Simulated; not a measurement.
# YCo2Ge2: the cost of one run

Computed with an electronic-structure code (DFT r²SCAN, scalar-relativistic, plane waves, PAW, unless a step's input says otherwise).

**1. The structure to begin with**

The structure is tetragonal, space group I4/mmm (No. 139). Conventional cell: a = 3.931 Å, b = 3.931 Å, c = 10.051 Å, α = 90.00°, β = 90.00°, γ = 90.00°. Y (site symmetry 4/mmm) is surrounded by 8 Ge at 3.07 Å and 8 Co at 3.19 Å. Around Co (site symmetry -4m2) lie 4 Ge at 2.31 Å. Ge (site symmetry 4mm) has 4 Co at 2.31 Å and 1 Ge at 2.59 Å as nearest neighbours.

Coordinates:

```cif
data_structure
_symmetry_space_group_name_H-M 'P 1'
_symmetry_Int_Tables_number 1
_cell_length_a 5.7429
_cell_length_b 5.7429
_cell_length_c 5.7429
_cell_angle_alpha 139.975
_cell_angle_beta 139.975
_cell_angle_gamma 57.892
_cell_volume 77.65
loop_
_atom_site_label
_atom_site_type_symbol
_atom_site_fract_x
_atom_site_fract_y
_atom_site_fract_z
_atom_site_occupancy
Y1 Y 0.00000 0.00000 0.00000 1
Co1 Co 0.75000 0.25000 0.50000 1
Co2 Co 0.25000 0.75000 0.50000 1
Ge1 Ge 0.62888 0.62888 0.00000 1
Ge2 Ge 0.37112 0.37112 0.00000 1
```

The moments start at Co 1.50 μB.

**2. First run, at the start cell**

input.yaml reads:

```yaml
crystal:
  lattice:
    - [-1.9653851079, 1.9653851079, 5.0255028353]
    - [1.9653851079, -1.9653851079, 5.0255028353]
    - [1.9653851079, 1.9653851079, -5.0255028353]
  atoms:
    - { symbol: "Y", position: [0.0, 0.0, 0.0] }
    - { symbol: Co, position: [0.75, 0.25, 0.5], spin: 1.5 }
    - { symbol: Co, position: [0.25, 0.75, 0.5], spin: 1.5 }
    - { symbol: Ge, position: [0.62888054, 0.62888054, 0.0] }
    - { symbol: Ge, position: [0.37111946, 0.37111946, 0.0] }
basis:
  ecutwfc: 420
  ecutrho_ratio: 4
kpoints:
  mp_grid: { grid: [8, 8, 8] }
hamiltonian:
  xc: pbe
scf:
  occupations: { method: gaussian, width: 0.05 }
output:
  forces: true
  stress: true
  eigenvalues: true
  populations: true
magnetization:
  spin_polarized: true
relax:
  f_tol: 0.03
  max_steps: 60
  cell: { stress_tol: 0.3 }
```

The run is started by

```sh
$ dft run input.yaml --threads 4 --pin off --max-ram 10240MiB --backend cpu --events-out ev --progress --plain --runs-dir out
```

Q: Estimate wall time and peak memory on 4 threads of Arm Neoverse V2, shared host.

About 42 s, with a peak of 0.63 GiB.
